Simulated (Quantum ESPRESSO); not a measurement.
# Mg6Au (Pm-3m) in Quantum ESPRESSO: reference runs

Aim: a first look at Mg6Au with PBE, on the cell as given.

Everything below comes from runs of Quantum ESPRESSO 7.5. Logs are shortened: lines on timing, memory, paths and dates and some standing lists are left out, and cuts for length are marked.

## 1. Starting point

Symmetry: Pm-3m, No. 221, cubic system. Conventional cell: a = 4.919 Å, b = 4.919 Å, c = 4.919 Å, α = 90.00°, β = 90.00°, γ = 90.00°. Mg (site symmetry 4mm) has 5 Mg at 2.04 Å as nearest neighbours. Au (site symmetry m-3m) has 24 Mg at 3.62 Å as nearest neighbours.

The cell was built by a generator and needn't be a form met in nature.

## 2. Single point, PBE

File pw.in:

```
&CONTROL
  calculation = 'scf'
  prefix = 'pwscf'
  outdir = './tmp'
  pseudo_dir = './pseudo'
  tprnfor = .true.
  tstress = .true.
  disk_io = 'nowf'
/
&SYSTEM
  ibrav = 0
  nat = 7
  ntyp = 2
  ecutwfc = 60
  ecutrho = 440
  nbnd = 23
  occupations = 'smearing'
  smearing = 'fd'
  degauss = 0.00367493
/
&ELECTRONS
  conv_thr = 1.4d-09
  electron_maxstep = 120
  mixing_beta = 0.5
/
ATOMIC_SPECIES
Mg    24.3050 Mg.pbe-n-kjpaw_psl.0.3.0.UPF
Au   196.9666 Au_ONCV_PBE-1.0.oncvpsp.upf
CELL_PARAMETERS angstrom
   4.9191641400    0.0000000000    0.0000000000
   0.0000000000    4.9191641400    0.0000000000
   0.0000000000    0.0000000000    4.9191641400
ATOMIC_POSITIONS crystal
Mg     0.5000000000    0.5000000000    0.2070000000
Mg     0.5000000000    0.5000000000    0.7930000000
Mg     0.2070000000    0.5000000000    0.5000000000
Mg     0.7930000000    0.5000000000    0.5000000000
Mg     0.5000000000    0.2070000000    0.5000000000
Mg     0.5000000000    0.7930000000    0.5000000000
Au     0.0000000000    0.0000000000    0.0000000000
K_POINTS automatic
6 6 6 0 0 0
```

Potentials or basis: SSSP 1.3 efficiency PBE.

The run is started by

```console
$ OMP_NUM_THREADS=1 pw.x -in pw.in > pw.out
```

pw.out:

```text
This program is part of the open-source Quantum ESPRESSO suite
     for quantum simulation of materials; please cite
         "P. Giannozzi et al., J. Phys.:Condens. Matter 21 395502 (2009);
         "P. Giannozzi et al., J. Phys.:Condens. Matter 29 465901 (2017);
         "P. Giannozzi et al., J. Chem. Phys. 152 154105 (2020);
     in publications or presentations arising from this work. More details at

     file Mg.pbe-n-kjpaw_psl.0.3.0.UPF: wavefunction(s)  3S renormalized
     Message from routine setup:
     using ibrav=0 with symmetry is DISCOURAGED, use correct ibrav instead

     G-vector sticks info
     --------------------
     sticks:   dense  smooth     PW     G-vecs:    dense   smooth      PW
     Sum        3017    1649    481               125039    50541    7809

     Using Slab Decomposition

     bravais-lattice index     =            0
     lattice parameter (alat)  =       9.2959  a.u.
     unit-cell volume          =     803.2866 (a.u.)^3
     number of atoms/cell      =            7
     number of atomic types    =            2
     number of electrons       =        31.00
     number of Kohn-Sham states=           23
     kinetic-energy cutoff     =      60.0000  Ry
     charge density cutoff     =     440.0000  Ry
     scf convergence threshold =      1.4E-09
     mixing beta               =       0.5000
     number of iterations used =            8  plain     mixing
     Exchange-correlation= PBE
                           (   1   4   3   4   0   0   0)

     celldm(1)=   9.295873  celldm(2)=   0.000000  celldm(3)=   0.000000
     celldm(4)=   0.000000  celldm(5)=   0.000000  celldm(6)=   0.000000

     crystal axes: (cart. coord. in units of alat)
               a(1) = (   1.000000   0.000000   0.000000 )
               a(2) = (   0.000000   1.000000   0.000000 )
               a(3) = (   0.000000   0.000000   1.000000 )

     reciprocal axes: (cart. coord. in units 2 pi/alat)
               b(1) = (  1.000000  0.000000  0.000000 )
               b(2) = (  0.000000  1.000000  0.000000 )
               b(3) = (  0.000000  0.000000  1.000000 )

     PseudoPot. # 1 for Mg read from file:
     Mg.pbe-n-kjpaw_psl.0.3.0.UPF
     Pseudo is Projector augmented-wave + core cor, Zval =  2.0
     Generated using "atomic" code by A. Dal Corso  v.5.0.99 svn rev. 10869
     Shape of augmentation charge: PSQ
     Using radial grid of 1129 points,  4 beta functions with:
                l(1) =   0
                l(2) =   0
                l(3) =   1
                l(4) =   1
     Q(r) pseudized with 0 coefficients

     PseudoPot. # 2 for Au read from file:
     Au_ONCV_PBE-1.0.oncvpsp.upf
     Pseudo is Norm-conserving, Zval = 19.0
     Generated using ONCVPSP code by D. R. Hamann
     Using radial grid of 1278 points,  8 beta functions with:
                l(1) =   0
                l(2) =   0
                l(3) =   1
                l(4) =   1
                l(5) =   2
                l(6) =   2
                l(7) =   3
                l(8) =   3

     atomic species   valence    mass     pseudopotential
     Mg                2.00    24.30500     Mg( 1.00)
     Au               19.00   196.96660     Au( 1.00)

     48 Sym. Ops., with inversion, found

   Cartesian axes

     site n.     atom                  positions (alat units)
         1        Mg     tau(   1) = (   0.5000000   0.5000000   0.2070000  )
         2        Mg     tau(   2) = (   0.5000000   0.5000000   0.7930000  )
         3        Mg     tau(   3) = (   0.2070000   0.5000000   0.5000000  )
         4        Mg     tau(   4) = (   0.7930000   0.5000000   0.5000000  )
         5        Mg     tau(   5) = (   0.5000000   0.2070000   0.5000000  )
         6        Mg     tau(   6) = (   0.5000000   0.7930000   0.5000000  )
         7        Au     tau(   7) = (   0.0000000   0.0000000   0.0000000  )

     number of k points=    20  Fermi-Dirac smearing, width (Ry)=  0.0037
                       cart. coord. in units 2pi/alat
        k(    1) = (   0.0000000   0.0000000   0.0000000), wk =   0.0092593
        k(    2) = (   0.0000000   0.0000000   0.1666667), wk =   0.0555556
        k(    3) = (   0.0000000   0.0000000   0.3333333), wk =   0.0555556
        k(    4) = (   0.0000000   0.0000000  -0.5000000), wk =   0.0277778
        k(    5) = (   0.0000000   0.1666667   0.1666667), wk =   0.1111111
        k(    6) = (   0.0000000   0.1666667   0.3333333), wk =   0.2222222
[... 12 lines left out ...]
        k(   19) = (   0.3333333  -0.5000000  -0.5000000), wk =   0.0555556
        k(   20) = (  -0.5000000  -0.5000000  -0.5000000), wk =   0.0092593

     Dense  grid:   125039 G-vectors     FFT dimensions: (  64,  64,  64)

     Smooth grid:    50541 G-vectors     FFT dimensions: (  45,  45,  45)

     Initial potential from superposition of free atoms

     starting charge      30.9944, renormalised to      31.0000
     Starting wfcs are   34 randomized atomic wfcs

     Self-consistent Calculation

     iteration #  1     ecut=    60.00 Ry     beta= 0.50
     Davidson diagonalization with overlap
     ethr =  1.00E-02,  avg # of iterations =  3.8

     total energy              =    -473.89225465 Ry
     estimated scf accuracy    <       0.42064421 Ry

     iteration #  2     ecut=    60.00 Ry     beta= 0.50
     Davidson diagonalization with overlap
     ethr =  1.36E-03,  avg # of iterations =  2.0

     total energy              =    -473.99900118 Ry
     estimated scf accuracy    <       0.05504822 Ry

     iteration #  3     ecut=    60.00 Ry     beta= 0.50
     Davidson diagonalization with overlap
     ethr =  1.78E-04,  avg # of iterations =  4.8

     total energy              =    -474.00652674 Ry
     estimated scf accuracy    <       0.00893837 Ry

     iteration #  4     ecut=    60.00 Ry     beta= 0.50
     Davidson diagonalization with overlap
     ethr =  2.88E-05,  avg # of iterations =  7.2

     total energy              =    -474.00930825 Ry
     estimated scf accuracy    <       0.00282872 Ry

     iteration #  5     ecut=    60.00 Ry     beta= 0.50
     Davidson diagonalization with overlap
     c_bands:  1 eigenvalues not converged
     ethr =  9.12E-06,  avg # of iterations =  5.1

     total energy              =    -474.00984619 Ry
     estimated scf accuracy    <       0.00012236 Ry

     iteration #  6     ecut=    60.00 Ry     beta= 0.50
     Davidson diagonalization with overlap
     ethr =  3.95E-07,  avg # of iterations =  8.9

     total energy              =    -474.01007111 Ry
     estimated scf accuracy    <       0.00004511 Ry

     iteration #  7     ecut=    60.00 Ry     beta= 0.50
     Davidson diagonalization with overlap
     ethr =  1.46E-07,  avg # of iterations =  4.0

     total energy              =    -474.01009012 Ry
     estimated scf accuracy    <       0.00000458 Ry

     iteration #  8     ecut=    60.00 Ry     beta= 0.50
     Davidson diagonalization with overlap
     ethr =  1.48E-08,  avg # of iterations =  5.8

     total energy              =    -474.01009368 Ry
     estimated scf accuracy    <       0.00000011 Ry

     iteration #  9     ecut=    60.00 Ry     beta= 0.50
     Davidson diagonalization with overlap
     ethr =  3.45E-10,  avg # of iterations =  6.7

     total energy              =    -474.01009387 Ry
     estimated scf accuracy    <       0.00000006 Ry

     iteration # 10     ecut=    60.00 Ry     beta= 0.50
     Davidson diagonalization with overlap
     ethr =  2.08E-10,  avg # of iterations =  2.6

     total energy              =    -474.01009390 Ry
     estimated scf accuracy    <          3.8E-09 Ry

     iteration # 11     ecut=    60.00 Ry     beta= 0.50
     Davidson diagonalization with overlap
     ethr =  1.21E-11,  avg # of iterations =  7.8

     End of self-consistent calculation

          k = 0.0000 0.0000 0.0000 (  6355 PWs)   bands (ev):

   -97.4425 -48.7190 -48.7190 -48.7190  -1.3525   3.7460   3.9432   3.9432
     4.2907   4.2907   4.2907   5.0330   5.0330   5.0330   6.8510   6.8510
     9.5295  10.2558  10.2558  10.2558  11.1334  11.1334  11.1334

          k = 0.0000 0.0000 0.1667 (  6307 PWs)   bands (ev):

   -97.4425 -48.7190 -48.7190 -48.7190  -1.2144   3.0719   3.9884   4.0102
     4.1614   4.1614   4.2974   5.0880   5.3059   5.3059   6.8342   7.7699
     8.8738   9.2266   9.2266  10.2680  10.6718  11.4963  11.4963

          k = 0.0000 0.0000 0.3333 (  6311 PWs)   bands (ev):

   -97.4425 -48.7191 -48.7190 -48.7190  -0.8587   1.9974   3.9985   3.9985
     4.0848   4.3064   4.3110   5.1365   5.8925   5.8925   6.7939   7.8564
     8.0108   8.0108   9.5980  10.0377  10.2944  11.9938  11.9938

          k = 0.0000 0.0000-0.5000 (  6382 PWs)   bands (ev):

   -97.4425 -48.7191 -48.7190 -48.7190  -0.6002   1.4710   3.9374   3.9374
     4.1365   4.3178   4.4966   5.1604   6.4096   6.4096   6.7697   7.2800
     7.2800   7.4060   9.7889  10.3087  11.2535  11.8633  12.3685

          k = 0.0000 0.1667 0.1667 (  6304 PWs)   bands (ev):

   -97.4425 -48.7190 -48.7190 -48.7190  -1.0796   2.9729   3.5683   4.0530
     4.1364   4.2045   4.2480   4.6647   5.5193   5.7719   7.3490   7.9050
     8.0605   9.1604   9.4820   9.4986  10.7473  11.5518  11.8351

          k = 0.0000 0.1667 0.3333 (  6311 PWs)   bands (ev):

   -97.4425 -48.7191 -48.7190 -48.7190  -0.7350   2.1326   3.6225   4.0308
     4.1362   4.2498   4.2505   4.6427   6.0133   6.0668   6.4961   7.8925
     8.1363   8.9054   9.5882   9.6887  10.5650  11.1168  12.4595

          k = 0.0000 0.1667-0.5000 (  6322 PWs)   bands (ev):

   -97.4425 -48.7191 -48.7190 -48.7190  -0.4889   1.6382   3.7146   3.9798
     4.1437   4.2626   4.4993   4.6021   5.8615   6.2998   6.4165   7.5186
     8.0170   8.4788   9.7187  10.3953  11.1372  11.2749  12.3758

          k = 0.0000 0.3333 0.3333 (  6316 PWs)   bands (ev):

   -97.4425 -48.7191 -48.7191 -48.7190  -0.4274   2.3566   2.9061   4.0597
     4.0826   4.1618   4.2322   4.5182   5.2459   6.2739   6.4541   8.3278
     8.8873   9.2516   9.4250   9.7991  10.2462  11.3187  11.4127

          k = 0.0000 0.3333-0.5000 (  6282 PWs)   bands (ev):

   -97.4425 -48.7191 -48.7191 -48.7190  -0.2201   2.1192   3.0285   3.9502
     4.0702   4.1635   4.2015   4.5014   4.7631   6.4331   6.6484   8.1402
     8.9870   9.0757   9.6422  10.2595  10.6126  10.7343  11.5014

          k = 0.0000-0.5000-0.5000 (  6256 PWs)   bands (ev):

   -97.4425 -48.7191 -48.7191 -48.7190  -0.0481   2.6390   2.6390   3.3627
     4.1157   4.1185   4.1185   4.4967   4.5726   6.4436   6.8878   8.7010
     8.7010   9.5362   9.5362   9.9100  10.0273  11.4814  11.4814

          k = 0.1667 0.1667 0.1667 (  6298 PWs)   bands (ev):

   -97.4425 -48.7190 -48.7190 -48.7190  -0.9476   2.9699   3.5869   3.5869
     4.1913   4.1913   4.2563   4.8450   4.8450   6.6236   7.4368   8.0194
     8.0194   8.5889   8.5889  10.1963  11.5789  12.0119  12.0121

          k = 0.1667 0.1667 0.3333 (  6308 PWs)   bands (ev):

   -97.4425 -48.7191 -48.7190 -48.7190  -0.6125   2.2693   3.6044   3.6947
     4.1645   4.1734   4.2686   4.6405   5.2444   6.2729   7.2185   7.3207
     8.3556   8.6363   9.7880   9.8681  11.0877  11.3615  12.0923

          k = 0.1667 0.1667-0.5000 (  6300 PWs)   bands (ev):

   -97.4425 -48.7191 -48.7190 -48.7190  -0.3765   1.7979   3.6035   3.9991
     4.1740   4.1750   4.2977   4.5030   5.5848   5.7907   6.6236   7.5327
     8.4155   8.8846   9.5464  10.7352  10.7843  11.4096  11.8317

          k = 0.1667 0.3333 0.3333 (  6307 PWs)   bands (ev):

   -97.4425 -48.7191 -48.7191 -48.7190  -0.3084   2.5057   2.9365   3.6915
     4.1652   4.1945   4.2069   4.5815   5.2007   5.5097   7.2082   7.7431
     7.7918   9.4955   9.6664  10.2255  10.9407  11.2713  12.4338

          k = 0.1667 0.3333-0.5000 (  6292 PWs)   bands (ev):

   -97.4425 -48.7191 -48.7191 -48.7190  -0.1041   2.2456   3.0473   3.8826
     3.9248   4.1711   4.2251   4.5082   4.9177   5.5803   6.8848   7.8766
     7.9862   8.9700   9.9224  10.6505  11.4205  11.4513  12.0968

          k = 0.1667-0.5000-0.5000 (  6312 PWs)   bands (ev):

   -97.4425 -48.7191 -48.7191 -48.7190   0.0713   2.6726   2.6726   3.5553
     3.8276   4.2233   4.2233   4.4991   4.5801   5.6781   7.4959   7.4959
     8.0737   8.0794  10.9549  10.9549  11.5758  11.5758  11.7648

          k = 0.3333 0.3333 0.3333 (  6292 PWs)   bands (ev):

   -97.4425 -48.7191 -48.7191 -48.7191  -0.0149   2.8741   2.9909   2.9909
     4.0384   4.2919   4.2919   4.8510   4.8510   5.4506   6.4974   6.4974
     8.2977   8.8486  10.4221  10.4221  12.3786  12.9083  13.1124

          k = 0.3333 0.3333-0.5000 (  6290 PWs)   bands (ev):

   -97.4425 -48.7191 -48.7191 -48.7191   0.1804   2.5489   3.0144   3.2414
     3.9671   4.3258   4.4032   4.5189   5.2635   5.3022   5.7028   6.7751
     7.5145   9.1175  10.5390  11.5633  12.3515  12.6616  12.7288

          k = 0.3333-0.5000-0.5000 (  6300 PWs)   bands (ev):

   -97.4425 -48.7191 -48.7191 -48.7191   0.3677   2.7354   2.7354   3.1477
     4.1119   4.5041   4.5769   4.5769   4.6125   5.3230   6.2245   6.2245
     6.4488   9.4536  11.6251  11.6251  11.7510  13.0271  13.0271

          k =-0.5000-0.5000-0.5000 (  6272 PWs)   bands (ev):

   -97.4425 -48.7191 -48.7191 -48.7191   0.5673   2.7642   2.7642   2.7642
     4.5066   4.5066   5.0903   5.2289   5.2289   5.2289   5.2520   5.2520
     5.2520  10.1393  11.7090  11.7090  11.7090  14.6559  14.6560

     the Fermi energy is     7.6230 ev

!    total energy              =    -474.01009391 Ry
     estimated scf accuracy    <          2.5E-11 Ry
     smearing contrib. (-TS)   =      -0.00109612 Ry
     internal energy E=F+TS    =    -474.00899779 Ry

     The total energy is F=E-TS. E is the sum of the following terms:
     one-electron contribution =    -210.77251630 Ry
     hartree contribution      =     112.50350120 Ry
     xc contribution           =     -36.05830857 Ry
     ewald contribution        =    -150.95946880 Ry
     one-center paw contrib.   =    -188.72220532 Ry

     convergence has been achieved in  11 iterations

     Forces acting on atoms (cartesian axes, Ry/au):

     atom    1 type  1   force =     0.00000000    0.00000000   -0.43784063
     atom    2 type  1   force =     0.00000000    0.00000000    0.43784063
     atom    3 type  1   force =    -0.43784063    0.00000000    0.00000000
     atom    4 type  1   force =     0.43784063    0.00000000    0.00000000
     atom    5 type  1   force =     0.00000000   -0.43784063    0.00000000
     atom    6 type  1   force =     0.00000000    0.43784063    0.00000000
     atom    7 type  2   force =     0.00000000    0.00000000    0.00000000

     Total force =     1.072486     Total SCF correction =     0.000001

     Computing stress (Cartesian axis) and pressure

          total   stress  (Ry/bohr**3)                   (kbar)     P=      756.76
   0.00514436   0.00000000   0.00000000          756.76        0.00        0.00
   0.00000000   0.00514436   0.00000000            0.00      756.76        0.00
   0.00000000   0.00000000   0.00514436            0.00        0.00      756.76

=------------------------------------------------------------------------------=
   JOB DONE.
=------------------------------------------------------------------------------=
```

Wall time 47 s (1 thread of Intel Xeon 6975P-C (Granite Rapids), shared host); peak memory 0.29 GiB.

What came out:

```
Free energy            : -6449.2359 eV
Pressure               : 75.7 GPa
Largest force          : 11.257 eV/Å
Band gap on the k mesh : none (metal or under the smearing width)
```

Forces in eV/Å, atoms in the order of the input:
```
Mg    0.000   0.000 -11.257
Mg    0.000   0.000  11.257
Mg  -11.257   0.000   0.000
Mg   11.257   0.000   0.000
Mg    0.000 -11.257   0.000
Mg    0.000  11.257   0.000
Au    0.000   0.000   0.000
```

Levels at points of the mesh, in eV from the Fermi level:
| k point | band 11 | band 12 | band 13 | band 14 | band 15 | band 16 | band 17 | band 18 | band 19 | band 20 |
| --- | --- | --- | --- | --- | --- | --- | --- | --- | --- | --- |
| (0.00, 0.00, 0.00) | -3.33 | -2.59 | -2.59 | -2.59 | -0.77 | -0.77 | 1.91 | 2.63 | 2.63 | 2.63 |
| (0.00, 0.00, -0.50) | -3.13 | -2.46 | -1.21 | -1.21 | -0.85 | -0.34 | -0.34 | -0.22 | 2.17 | 2.69 |
| (0.00, -0.50, -0.50) | -3.50 | -3.13 | -3.05 | -1.18 | -0.74 | 1.08 | 1.08 | 1.91 | 1.91 | 2.29 |
| (-0.50, -0.50, -0.50) | -2.53 | -2.39 | -2.39 | -2.39 | -2.37 | -2.37 | -2.37 | 2.52 | 4.09 | 4.09 |

Caveat: the pressure on the cell as given is tens of GPa; forces of over 1 eV/Å show positions far from the minimum, so gaps and moduli don't describe the material at rest. The run has no spin-orbit coupling, so splittings on Au are missing.
